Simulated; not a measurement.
**Ba2ReF6 (element-swapped structure): how the settings move a single-point run**

Question: which choices in the input matter for Ba2ReF6 (element-swapped structure)?

Method: reference: DFT r2SCAN, plane waves, PAW, scalar-relativistic, no spin polarisation.

### 1 The structure to begin with

The structure is trigonal, space group P-3m1 (No. 164). Conventional cell: a = 5.768 Å, b = 5.768 Å, c = 4.495 Å, α = 90.00°, β = 90.00°, γ = 120.00°. Re (site symmetry -3m) is surrounded by 6 F at 1.93 Å. F (site symmetry m) has 1 Re at 1.93 Å and 1 Ba at 2.73 Å as nearest neighbours. Ba (site symmetry 3m) is surrounded by 12 F at 2.73 to 2.91 Å.

As a file:

```xyz
9
Lattice="2.8841 4.9953 0.0000 -2.8841 4.9953 0.0000 0.0000 0.0000 4.4947" Properties=species:S:1:pos:R:3 pbc="T T T"
Re    0.0000    0.0000    0.0000
F    -1.4764    5.8081    1.0333
F     1.4764    5.8081    1.0333
F     0.0000    8.3652    1.0333
F     0.0000    1.6255    3.4613
F    -1.4764    4.1826    3.4613
F     1.4764    4.1826    3.4613
Ba   -0.0003    3.3304    1.3282
Ba    0.0003    6.6603    3.1665
```

### 2 Reference

Input file input.yaml:

```yaml
crystal:
  lattice:
    - [2.884062, 4.99534, 0.0]
    - [-2.884062, 4.99534, 0.0]
    - [0.0, 0.0, 4.494668]
  atoms:
    - { symbol: Re, position: [0.0, 0.0, 0.0] }
    - { symbol: F, position: [0.3254, 0.8373, 0.2299] }
    - { symbol: F, position: [0.8373, 0.3254, 0.2299] }
    - { symbol: F, position: [0.8373, 0.8373, 0.2299] }
    - { symbol: F, position: [0.1627, 0.1627, 0.7701] }
    - { symbol: F, position: [0.1627, 0.6746, 0.7701] }
    - { symbol: F, position: [0.6746, 0.1627, 0.7701] }
    - { symbol: Ba, position: [0.3333, 0.3334, 0.2955] }
    - { symbol: Ba, position: [0.6667, 0.6666, 0.7045] }
  symmetry: { tolerance: 0.0003 }
kpoints:
  mp_grid: { grid: [4, 4, 4], shift: [0, 0, 0] }
magnetization:
  spin_polarized: false
scf:
  occupations: { method: fermi_dirac }
hamiltonian:
  pseudopotentials: { kind: paw }
  xc: r2scan
basis:
  ecutwfc: 500
output:
  forces: true
  stress: true
  eigenvalues: true
  write_density: true
  write_potential: true
  elf: true
  volumetric_format: npy
```

Launch:

```
$ dft run input.yaml --threads 1 --pin off --max-ram 2560MiB --backend cpu --events-out ev --progress --plain --runs-dir out
```

The program printed, shortened:

```text
Warning: the atoms were moved onto the symmetric positions of the space group found under crystal.symmetry.tolerance 3.0e-4 (fractional; no operation is sought that the atoms, as they stand in a round, miss by more than twice it, and no atom is moved by as much as it), and the run uses [...]
Warning: RAYON_NUM_THREADS=1 ignored (pool sized by the plan → 1); use --threads N
[...]
Pseudopotentials: kind: paw
Pseudopotential: Re, paw, valence charge 15, recommended cutoff 500 eV (meta_gga), Re.paw
Pseudopotential: F, paw, valence charge 7, recommended cutoff 500 eV (meta_gga), F.paw
Pseudopotential: Ba, paw, valence charge 10, recommended cutoff 500 eV (meta_gga), Ba.paw
Functional definition: r2SCAN
[...]
Crystal: 9 atoms, lattice volume = 129.508 Å³
Basis set: ecut = 500 eV, 3317 PW (Γ), exchange–correlation on 180×180×144 points (64 copies of the dense FFT grid, shifted against one another)
Bands: 48, of which v1, the nominal top of the filled ones, is band 39 counted from 1 (38 counted from 0)
Symmetry: 12 space group operations
Space group: P-3m1 (ITA 164), of the structure as read, at distance tolerance 1.5e-3 Å
k-points: 13 of 64
[...]
SCF iter   1: F=—  HF=-27675.202781 eV  |F-HF|=—  |Δ(HF+E_count)|=         —  Δρ=1.67e-2  dr2=5.20e-1  dr2_τ=5.77e-1  ethr=1.77e-3  ⟨swp⟩=8.7  Hψ=2877  notcnv=0
[...]
SCF iter   9: F=-27675.425380 eV  HF=-27675.425380 eV  |F-HF|=6.20e-9  |Δ(HF+E_count)|=   4.59e-8  Δρ=5.03e-6  dr2=5.60e-8  dr2_τ=2.57e-9  ethr=1.30e-10  ⟨swp⟩=11.5  Hψ=5233  notcnv=0
[...]
SCF converged after 9 iterations
Free energy (F): -27675.425380 eV
[...]
E sigma→0 (E₀):  -27675.323836 eV
Entropy (-TS):   -0.203088 eV (-22.565 meV/atom)
Fermi energy:    13.512582 eV
[...]
--- Forces (eV/Å), atoms counted from 1 ---
  atom   1  Re     0.00000000    -0.00000000     0.00000000
  atom   2  F      3.20243495     1.84892668     2.04084457
  atom   3  F     -3.20243495     1.84892668     2.04084457
  atom   4  F      0.00000000    -3.69785336     2.04084457
  atom   5  F     -0.00000000     3.69785336    -2.04084457
  atom   6  F      3.20243495    -1.84892668    -2.04084457
  atom   7  F     -3.20243495    -1.84892668    -2.04084457
  atom   8  Ba    -0.00000000     0.00000000    -0.52932162
[...]
--- Stress (GPa, compression-positive) ---
       18.770775      -0.000000       0.000000
        0.000000      18.770775       0.000000
        0.000000       0.000000      14.446410
  P = ⅓ Tr σ = 17.3293 GPa (173.293 kbar)
--- Band table (eV; the first three rows and the last of 13) ---
[...]
```

Run time: 20 s. Hardware: 1 thread, shared host; peak memory 0.89 GiB.

### 3 Changed: accuracy low

input.yaml, as its differences from that of step 2:

```diff
@@ -35 +35,2 @@
   volumetric_format: npy
+accuracy: low
```

Launch:

```
$ dft run input.yaml --threads 1 --pin off --max-ram 2560MiB --backend cpu --events-out ev --progress --plain --runs-dir out
```

The program printed, shortened:

```text
Warning: the atoms were moved onto the symmetric positions of the space group found under crystal.symmetry.tolerance 3.0e-4 (fractional; no operation is sought that the atoms, as they stand in a round, miss by more than twice it, and no atom is moved by as much as it), and the run uses [...]
settings of this run that can trade accuracy for cost: accuracy: low. Do not mix this run's numbers with those of runs without the same settings; the input reference describes each key
Warning: RAYON_NUM_THREADS=1 ignored (pool sized by the plan → 1); use --threads N
[...]
[... 5 set-up lines as earlier in the session ...]
[...]
Crystal: 9 atoms, lattice volume = 129.508 Å³
[...]
SCF converged after 9 iterations
Free energy (F): -27675.425449 eV
[...]
E sigma→0 (E₀):  -27675.323905 eV
Entropy (-TS):   -0.203088 eV (-22.565 meV/atom)
Fermi energy:    13.512580 eV
[...]
--- Forces (eV/Å), atoms counted from 1 ---
  atom   1  Re     0.00000000     0.00000000     0.00000000
  atom   2  F      3.20241930     1.84891764     2.04082713
  atom   3  F     -3.20241930     1.84891764     2.04082713
  atom   4  F      0.00000000    -3.69783529     2.04082713
  atom   5  F     -0.00000000     3.69783529    -2.04082713
  atom   6  F      3.20241930    -1.84891764    -2.04082713
  atom   7  F     -3.20241930    -1.84891764    -2.04082713
  atom   8  Ba    -0.00000000     0.00000000    -0.52932787
[...]
--- Stress (GPa, compression-positive) ---
       18.770651       0.000000       0.000000
        0.000000      18.770651      -0.000000
        0.000000       0.000000      14.446358
  P = ⅓ Tr σ = 17.3292 GPa (173.292 kbar)
--- Band table (eV; the first three rows and the last of 13) ---
[...]
settings of this run that can trade accuracy for cost: accuracy: low. Do not mix this run's numbers with those of runs without the same settings; the input reference describes each key
```

It took 17 s on 1 thread, shared host; peak memory 0.69 GiB.

Changing the accuracy level hardly moves the energy: 0.0 meV/atom.

### 4 Changing settings: hubbard.sites [{species: Re, l: d, u_eff: 6.0}], hubbard.double_counting fll, ecutrho_ratio 12

input.yaml, as its differences from that of step 2:

```diff
@@ -25,4 +25,6 @@
   xc: r2scan
+  hubbard: { sites: [{ species: Re, l: d, u_eff: 6.0 }], double_counting: fll }
 basis:
   ecutwfc: 500
+  ecutrho_ratio: 12
 output:
@@ -31,5 +33 @@
   eigenvalues: true
-  write_density: true
-  write_potential: true
-  elf: true
-  volumetric_format: npy
```

Launch:

```
$ dft run input.yaml --threads 1 --pin off --max-ram 2560MiB --backend cpu --events-out ev --progress --plain --runs-dir out
```

The program printed, shortened:

```text
Warning: the atoms were moved onto the symmetric positions of the space group found under crystal.symmetry.tolerance 3.0e-4 (fractional; no operation is sought that the atoms, as they stand in a round, miss by more than twice it, and no atom is moved by as much as it), and the run uses [...]
Warning: RAYON_NUM_THREADS=1 ignored (pool sized by the plan → 1); use --threads N
Re: projections on atomic orbitals take those of the free atom [Kr 4d10 4f14] 5s2 5p6 5d5 6s2, of charge +0.00 (hamiltonian.pseudopotentials.projection_atoms); the dataset's partial waves leave at most 7.1e-5 of an orbital's norm unspanned inside its sphere
F: projections on atomic orbitals take those of the free atom [He] 2s2 2p5, of charge +0.00 (hamiltonian.pseudopotentials.projection_atoms); the dataset's partial waves leave at most 1.6e-8 of an orbital's norm unspanned inside its sphere
[...]
SCF iter  11: F=-27671.322194 eV  HF=-27671.322194 eV  |F-HF|=2.91e-8  |Δ(HF+E_count)|=   2.46e-8  Δρ=7.74e-6  dr2=6.61e-8  dr2_τ=4.77e-9  ethr=1.30e-10  ⟨swp⟩=10.1  Hψ=3355  notcnv=0
[...]
SCF converged after 11 iterations
Free energy (F): -27671.322194 eV
[...]
E sigma→0 (E₀):  -27671.265098 eV
Entropy (-TS):   -0.114192 eV (-12.688 meV/atom)
Fermi energy:    13.422205 eV
[...]
--- Forces (eV/Å), atoms counted from 1 ---
  atom   1  Re    -0.00000000     0.00000000     0.00000000
  atom   2  F      3.85318657     2.22463831     2.52354904
  atom   3  F     -3.85318657     2.22463831     2.52354904
  atom   4  F      0.00000000    -4.44927661     2.52354904
  atom   5  F     -0.00000000     4.44927661    -2.52354904
  atom   6  F      3.85318657    -2.22463831    -2.52354904
  atom   7  F     -3.85318657    -2.22463831    -2.52354904
  atom   8  Ba    -0.00000000     0.00000000    -0.59316977
[...]
--- Stress (GPa, compression-positive) ---
       21.941485       0.000000       0.000000
        0.000000      21.941485      -0.000000
        0.000000      -0.000000      17.307817
  P = ⅓ Tr σ = 20.3969 GPa (203.969 kbar)
--- Band table (eV; the first three rows and the last of 13) ---
[...]
Occupation matrices written to <dir>
```

Run time: 41 s. Hardware: 1 thread, shared host; peak memory 2.2 GiB.

Changing the Hubbard U and numerical grids moves the energy by +455.9 meV/atom, and the pressure goes from 17.3 to 20.4 GPa and the largest force goes from 4.22 to 5.12 eV/Å. The U term adds an energy of its own, so the shift says nothing about which run is better.

### 5 Changing settings: occupations.width 0.001, chi_scale 0.0, xc pbe

input.yaml, as its differences from that of step 2:

```diff
@@ -21,6 +21,7 @@
 scf:
-  occupations: { method: fermi_dirac }
+  occupations: { method: fermi_dirac, width: 0.001 }
+  initial_density: { chi_scale: 0.0 }
 hamiltonian:
   pseudopotentials: { kind: paw }
-  xc: r2scan
+  xc: pbe
 basis:
@@ -31,5 +32 @@
   eigenvalues: true
-  write_density: true
-  write_potential: true
-  elf: true
-  volumetric_format: npy
```

Launch:

```
$ dft run input.yaml --threads 1 --pin off --max-ram 2560MiB --backend cpu --events-out ev --progress --plain --runs-dir out
```

The program printed, shortened:

```text
Warning: the atoms were moved onto the symmetric positions of the space group found under crystal.symmetry.tolerance 3.0e-4 (fractional; no operation is sought that the atoms, as they stand in a round, miss by more than twice it, and no atom is moved by as much as it), and the run uses [...]
Warning: RAYON_NUM_THREADS=1 ignored (pool sized by the plan → 1); use --threads N
[...]
[... 1 set-up line as earlier in the session ...]
Pseudopotential: Re, paw, valence charge 15, recommended cutoff 420 eV (normal), Re.paw
Pseudopotential: F, paw, valence charge 7, recommended cutoff 420 eV (normal), F.paw
Pseudopotential: Ba, paw, valence charge 10, recommended cutoff 420 eV (normal), Ba.paw
Functional definition: PBE
[...]
Crystal: 9 atoms, lattice volume = 129.508 Å³
Basis set: ecut = 500 eV, 3317 PW (Γ), exchange–correlation on 90×90×72 points (8 copies of the dense FFT grid, shifted against one another)
Bands: 48, of which v1, the nominal top of the filled ones, is band 39 counted from 1 (38 counted from 0)
[... 1 set-up line as earlier in the session ...]
[...]
SCF iter  10: F=-27622.155481 eV  HF=-27622.155481 eV  |F-HF|=2.03e-9  |Δ(HF+E_count)|=   9.01e-9  Δρ=2.00e-6  dr2=5.25e-9  ethr=1.30e-10  ⟨swp⟩=12.4  Hψ=3105  notcnv=0
[...]
SCF converged after 10 iterations
Free energy (F): -27622.155481 eV
[...]
E sigma→0 (E₀):  -27622.155396 eV
Entropy (-TS):   -0.000171 eV (-0.019 meV/atom)
Fermi energy:    13.453473 eV
[...]
--- Forces (eV/Å), atoms counted from 1 ---
  atom   1  Re     0.00000000     0.00000000     0.00000000
  atom   2  F      3.11533473     1.79863935     2.01232750
  atom   3  F     -3.11533473     1.79863935     2.01232750
  atom   4  F      0.00000000    -3.59727869     2.01232750
  atom   5  F     -0.00000000     3.59727869    -2.01232750
  atom   6  F      3.11533473    -1.79863935    -2.01232750
  atom   7  F     -3.11533473    -1.79863935    -2.01232750
  atom   8  Ba    -0.00000000     0.00000000    -0.47905919
[...]
--- Stress (GPa, compression-positive) ---
       21.240853       0.000000       0.000000
       -0.000000      21.240853       0.000000
        0.000000       0.000000      16.968058
  P = ⅓ Tr σ = 19.8166 GPa (198.166 kbar)
--- Band table (eV; the first three rows and the last of 13) ---
[...]
```

Run time: 8.3 s. Hardware: 1 thread, shared host; peak memory 0.55 GiB.

After a change of functional the difference of the totals has no physical meaning; the pressure goes from 17.3 to 19.8 GPa and the largest force goes from 4.22 to 4.12 eV/Å. The smearing changed too.

(Continued in part 2 of 2.)
